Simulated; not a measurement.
# PbSeS (1T monolayer (Janus) type, one sheet): maximally localised Wannier functions, part 3 of 4

Where do the localised orbitals of PbSeS (1T monolayer (Janus) type, one sheet) sit, how far are they spread, and how do the settings change that? The runs, in order: PBE, anion s p, 6×6×1; PBE, anion s p, 12×12×1; PBE, anion p, 6×6×1; PBE, all s p, disentangled, 6×6×1; r2SCAN, anion s p, 6×6×1; r2SCAN, all s p, disentangled, 6×6×1; PBE with spin-orbit coupling, anion s p, 6×6×1; PBE with spin-orbit coupling, anion p, 6×6×1 (level, trial orbitals, Wannier mesh).

Plane waves, PAW; one sheet in a cell with vacuum, so ε is a mean over the cell's height; no spin-orbit coupling unless a run is so named.

## Step 7: r2SCAN, all s p, disentangled, 6×6×1

File input.yaml:

```yaml
crystal:
  lattice:
    - [3.8939938924, 0.0, 0.0]
    - [-1.9469969462, 3.372297633, 0.0]
    - [0.0, 0.0, 30.1315814032]
  atoms:
    - { symbol: Pb, position: [0.0, 0.0, 0.3004201333] }
    - { symbol: S, position: [0.3333333333, 0.6666666667, 0.3505142945] }
    - { symbol: Se, position: [0.6666666667, 0.3333333333, 0.2451353682] }
  periodic: [true, true, false]
kpoints:
  mp_grid: { grid: [6, 6, 1] }
  band_path:
    path:
      - [0, 0, 0]
      - [0.5, 0, 0]
      - [0.3333333333333, 0.3333333333333, 0]
      - [0, 0, 0]
    npoints: 10
hamiltonian:
  xc: r2scan
scf:
  occupations: { method: fixed }
  n_extra_bands: 12
output:
  forces: false
  stress: false
  eigenvalues: true
  wannier:
    kmesh: [6, 6, 1]
    projections:
      - { species: S, l: s, shell: 3 }
      - { species: S, l: p, shell: 3 }
      - { species: Se, l: s, shell: 4 }
      - { species: Se, l: p, shell: 4 }
      - { species: Pb, l: s, shell: 6 }
      - { species: Pb, l: p, shell: 6 }
    minimise: true
    write_hr: true
    conv_tol: 1.0e-08
    max_iter: 3000
    disentanglement: { window: [-32.52, 9.93], frozen_window: [-14.52, -4.57] }
```

The program printed:

```text
scf.n_extra_bands = 12 over 18 filled bands (N_el = 36.0): the run solves 30 bands
Engine: dft, x86_64-unknown-linux-gnu
Pseudopotentials: kind: paw
Pseudopotential: Pb, paw, valence charge 14, recommended cutoff 500 eV (meta_gga), Pb.paw
Pseudopotential: S, paw, valence charge 6, recommended cutoff 500 eV (meta_gga), S.paw
Pseudopotential: Se, paw, valence charge 16, recommended cutoff 500 eV (meta_gga), Se.paw
Functional definition: r2SCAN
  parameter k0 = 0.174
  parameter k1 = 0.065
  parameter a1 = 4.9479
  exchange = r2scan_x(k0 = k0, k1 = k1, a1 = a1)
  correlation = r2scan_c
Crystal: 3 atoms, lattice volume = 395.679 Å³
Basis set: ecut = 500 eV, 9991 PW (Γ), exchange–correlation on 120×120×900 points (64 copies of the dense FFT grid, shifted against one another)
Bands: 30, of which v1, the nominal top of the filled ones, is band 18 counted from 1 (17 counted from 0)
Symmetry: 6 space group operations
Space group: P3m1 (ITA 156), of the structure as read, at distance tolerance 7.3e-5 Å
k-points: 7 of 36 (time reversal used)
Non-local potential: Pb, projectors of the file, l = 0: 2, l = 1: 2, l = 2: 2, l = 3: 2
Non-local potential: S, projectors of the file, l = 0: 2, l = 1: 2, l = 2: 2
Non-local potential: Se, projectors of the file, l = 0: 2, l = 1: 2, l = 2: 3, l = 3: 1
PAW form: soft (Blöchl's): semilocal exchange-correlation on the pseudo side does not see the compensation charge
PAW frozen core: Pb, regenerated for the run's functional (the file was generated under x = pbe(κ = 0.804, μ = 0.2195149727645171), c = pbe(β = 0.06672455060314922))
PAW frozen core: S, regenerated for the run's functional (the file was generated under x = pbe(κ = 0.804, μ = 0.2195149727645171), c = pbe(β = 0.06672455060314922))
PAW frozen core: Se, regenerated for the run's functional (the file was generated under x = pbe(κ = 0.804, μ = 0.2195149727645171), c = pbe(β = 0.06672455060314922))
PAW one-centre angular grid: Pb, 590 points (default); XC on 160 Gauss nodes
PAW one-centre angular grid: S, 302 points (default); XC on 160 Gauss nodes
PAW one-centre angular grid: Se, 590 points (default); XC on 160 Gauss nodes
Initial density: superposition of atomic densities (neutral atoms: chi_scale 0, normalization atom), corrected by the library's trained network
Initial wavefunctions: pseudopotential atomic-orbital guess
Functional: x = r2scan, c = r2scan; τ floored in thin density (d = 2e-4 eV/Å³)
SCF iter   1: F=—  HF=-18304.979287 eV  |F-HF|=—  |Δ(HF+E_count)|=         —  Δρ=4.22e-3  dr2=3.17e-1  dr2_τ=9.97e-3  ethr=1.77e-3  ⟨swp⟩=6.7  Hψ=970  notcnv=0  defer=69
preconditioner: auto → none  [insulator: Δε(μ)=0.583 eV  Ē_g=17.247 eV  n_scr=16 (ndim 8)  ℏωp=9.5 eV  f_vac=0.772  ε∞_Penn≈1.3]
SCF iter   2: F=—  HF=-18305.449798 eV  |F-HF|=—  |Δ(HF+E_count)|=   4.71e-1  Δρ=1.04e-2  dr2=5.30e0  dr2_τ=3.44e-2  ethr=8.80e-4  ⟨swp⟩=5.0  Hψ=464  notcnv=0  defer=70  recentre
SCF iter   3: F=—  HF=-18304.969419 eV  |F-HF|=—  |Δ(HF+E_count)|=   4.80e-1  Δρ=2.51e-3  dr2=5.13e-2  dr2_τ=1.75e-4  ethr=8.80e-4  ⟨swp⟩=4.7  Hψ=383  notcnv=0  defer=70
SCF iter   4: F=—  HF=-18304.965809 eV  |F-HF|=—  |Δ(HF+E_count)|=   3.61e-3  Δρ=6.77e-4  dr2=1.51e-3  dr2_τ=6.81e-5  ethr=1.42e-4  ⟨swp⟩=2.3  Hψ=325  notcnv=0  defer=70
SCF iter   5: F=—  HF=-18304.965946 eV  |F-HF|=—  |Δ(HF+E_count)|=   1.37e-4  Δρ=1.47e-4  dr2=1.04e-4  dr2_τ=8.30e-6  ethr=4.19e-6  ⟨swp⟩=3.9  Hψ=345  notcnv=0  defer=70
SCF iter   6: F=—  HF=-18304.965942 eV  |F-HF|=—  |Δ(HF+E_count)|=   4.03e-6  Δρ=5.64e-5  dr2=1.84e-5  dr2_τ=5.51e-7  ethr=2.90e-7  ⟨swp⟩=2.6  Hψ=327  notcnv=0  defer=70
SCF iter   7: F=—  HF=-18304.966033 eV  |F-HF|=—  |Δ(HF+E_count)|=   9.06e-5  Δρ=2.03e-5  dr2=2.92e-6  dr2_τ=1.56e-7  ethr=5.11e-8  ⟨swp⟩=3.1  Hψ=305  notcnv=0  defer=70
SCF iter   8: F=—  HF=-18304.966033 eV  |F-HF|=—  |Δ(HF+E_count)|=   5.52e-8  Δρ=6.15e-6  dr2=1.14e-7  dr2_τ=6.17e-9  ethr=8.12e-9  ⟨swp⟩=3.3  Hψ=279  notcnv=0  defer=70
SCF iter   9: F=-18304.966033 eV  HF=-18304.966033 eV  |F-HF|=6.15e-9  |Δ(HF+E_count)|=   9.27e-8  Δρ=1.74e-6  dr2=8.68e-9  dr2_τ=4.63e-10  ethr=2.78e-10  ⟨swp⟩=23.3  Hψ=2071  notcnv=0
SCF 1 converged in 9 iterations: F = -18304.966033 eV  dr2 = 8.68e-9
NSCF: frozen V_eff on 31 k-points, pencils in batches of 32, up to order 132
NSCF: frozen V_eff on 10 k-points, pencils in batches of 32, up to order 120
the Wannier pass solved 10 of the 36 points of its mesh, and has the states at the others by symmetry: states obtained by the crystal's operations at points that were solved too leave a residual of 2.30e-13 eV (read by the count's bands and the next), within 8.33e-6 eV
NSCF: frozen V_eff on 10 k-points
the Wannier pass solved 10 of the 36 points of its mesh, and has the states at the others by symmetry: states obtained by the crystal's operations at points that were solved too leave a residual of 9.05e-13 eV (read by the count's bands and the next), within 8.33e-6 eV
NSCF: frozen V_eff on 10 k-points
the Wannier pass solved 10 of the 36 points of its mesh, and has the states at the others by symmetry: states obtained by the crystal's operations at points that were solved too leave a residual of 2.91e-13 eV (read by the count's bands and the next), within 8.33e-6 eV
SCF converged after 9 iterations
Free energy (F): -18304.966033 eV
Harris-Foulkes:  -18304.966033 eV  (|F-HF|=6.15e-9)
Internal energy: -18304.966033 eV  (E = F + TS)
E sigma→0 (E₀):  -18304.966033 eV
Fermi energy:    -6.519881 eV
--- Per-component energies (eV) ---
  E_band       = -959.579952
  E_kinetic    = 513.160456
  E_local      = -57945.621279  (includes V_loc(G=0)·N_el)
  E_nonlocal   = -213.078978
  E_hartree    = 28579.712533
  E_xc         = -393.601513
  E_vxc        = -339.468736  (∫ρ·V_xc dr)
  E_paw        = -12976.211336  (= ΣΔE_a)
  E_vpaw       = -154.221199  (= ΣTr[D̂ρ^β])
  E_aug_tail   = -0.000184  (compensation charges beyond the density's cutoff)
  E_vtau       = 20.222125  (kinetic-family band-sum trace: ∫τ·v_τ [+ j·A + Jᵃ·Aᵃ] dr)
  E_ewald      = 24131.583303
  E_core_change = -0.909035  (= ΣΔE_core)
  E_smearing   = -0.000000  (= −TS)
  E_closure    = 0.000000  (closes the sum)
  Σ components = -18304.966033   (vs F -18304.966033, Δ=0.00e0)
--- Band table (eV; the first three rows and the last of 7) ---
  k-point 0: bands = ["-53.9014", "-53.9014", "-53.8845", "-53.8845", "-53.8767", "-23.5554", "-23.5554", "-23.4884", "-23.4446", "-23.4446", "-20.4139", "-18.8661", "-12.7632", "-7.6474", "-7.4085", "-7.4085", "-6.5199", "-6.5199", "-5.5136", "-2.8303", "-1.2454 (-1.2454°)", "-1.2454 (-1.2454°)", "-0.1930 (-0.2303°)", "0.1631", "0.6236", "0.9702", "1.9960", "2.3371", "2.8440", "3.4032"]
  k-point 1: bands = ["-53.9014", "-53.9012", "-53.8846", "-53.8846", "-53.8766", "-23.6070", "-23.5344", "-23.4725", "-23.4586", "-23.4421", "-20.1390", "-18.6457", "-12.9942", "-8.6423", "-7.8333", "-7.6964", "-7.4371", "-6.5926", "-4.9852", "-2.0734", "-1.1047 (-1.1047°)", "-0.7580 (-0.7580°)", "0.1864 (0.1487°)", "0.5423", "0.9886", "1.3210", "1.8400", "2.4175", "2.7274", "3.0173"]
  k-point 2: bands = ["-53.9013", "-53.9010", "-53.8847", "-53.8846", "-53.8765", "-23.7178", "-23.5108", "-23.4932", "-23.4219", "-23.4176", "-19.3941", "-18.2418", "-13.8174", "-10.0509", "-8.6043", "-8.5036", "-7.2273", "-6.7628", "-5.6132", "-1.8608", "-0.3426 (-0.3426°)", "-0.2516 (-0.2516°)", "0.7213 (0.7213°)", "1.2345 (1.2127°)", "1.6184", "2.0685", "2.3817", "3.2641", "3.3124", "4.0130"]
  k-point 6: bands = ["-53.9011", "-53.9011", "-53.8846", "-53.8846", "-53.8764", "-23.6580", "-23.6451", "-23.4472", "-23.4451", "-23.4089", "-18.2956", "-18.2081", "-14.7066", "-10.0140", "-9.8051", "-9.5750", "-7.3725", "-7.2390", "-5.2131", "-0.7455", "-0.6559", "0.5501", "2.2546 (2.2546°)", "2.5892 (2.5892°)", "2.8743 (2.8743°)", "2.9709 (2.9709°)", "4.1058 (4.0943°)", "4.2212 (4.1832°)", "4.4949", "4.5319"]
  ° read free of the cell's end (the report's vacuum.weakly_bound_levels)
Wannier search: line search 1 of at most 3000: gauge-dependent spread (as the search counts it) 6.7486286 Å², largest recent change 1.7e0 Å² and fall left 5.6e-3 Å² against conv_tol 1.0e-8 Å², 0 stops escaped
```

Run time: 42 s. Hardware: 1 × NVIDIA H100 80GB HBM3 with 2 threads of AMD EPYC 7R13 (Zen 3), shared host; peak host memory 1.6 GiB.

The windows are typed on the program's own energy scale, on which the last band filled by count tops at -6.52 eV.

The head of wannier.spreads.toml:

```toml
omega_i_ang2 = 14.73617375112579
omega_d_ang2 = 0.00947371591378862
omega_od_ang2 = 3.0567765876767554
omega_total_ang2 = 17.802424054716333
least_projectability = 0.8477476541930511
b_vectors_match_mmn = true
n_iter = 64
converged = true
rejected_fitted_steps = 0
dis_converged = true
dis_n_iter = 242
dis_n_moved = 0
dis_level_miss = 0.001687221671843194
```

The functions (centres in Å, on-site energies from the top of the filled bands):

```
 n       x       y       z  spread (Å²)  on-site (eV)  nearest atoms  distance (Å)
 1   0.000   2.248  10.048        1.172        -3.567             S2          0.51
 2   0.442   1.993  10.731        1.143        -2.910             S2          0.54
 3  -0.442   1.993  10.731        1.143        -2.910             S2          0.54
 4   0.000   2.759  10.731        1.143        -2.910             S2          0.54
 5   1.947   1.124   7.923        1.351        -3.345            Se3          0.54
 6   1.471   1.399   7.188        1.312        -2.702            Se3          0.58
 7   2.423   1.399   7.188        1.312        -2.702            Se3          0.58
 8   1.947   0.575   7.188        1.312        -2.702            Se3          0.58
 9   0.505   0.292   8.830        1.980         0.778            Pb1          0.62
10   0.000   0.000   9.665        1.976         0.854            Pb1          0.61
11  -0.505   0.292   8.830        1.980         0.778            Pb1          0.62
12   0.000  -0.583   8.830        1.980         0.778            Pb1          0.62
```

Along the path each interpolated band stays within 0.13, 0.08, 0.00, 0.01, 0.01, 0.01, 0.02, 0.01, 0.01, 0.70, 0.43, 0.52 eV of the nearest computed level, from the lowest band up; bands outside the frozen window needn't match, and between the mesh's points a coarse mesh lets the others stray too.

(Part 3 of 4 ends here.)
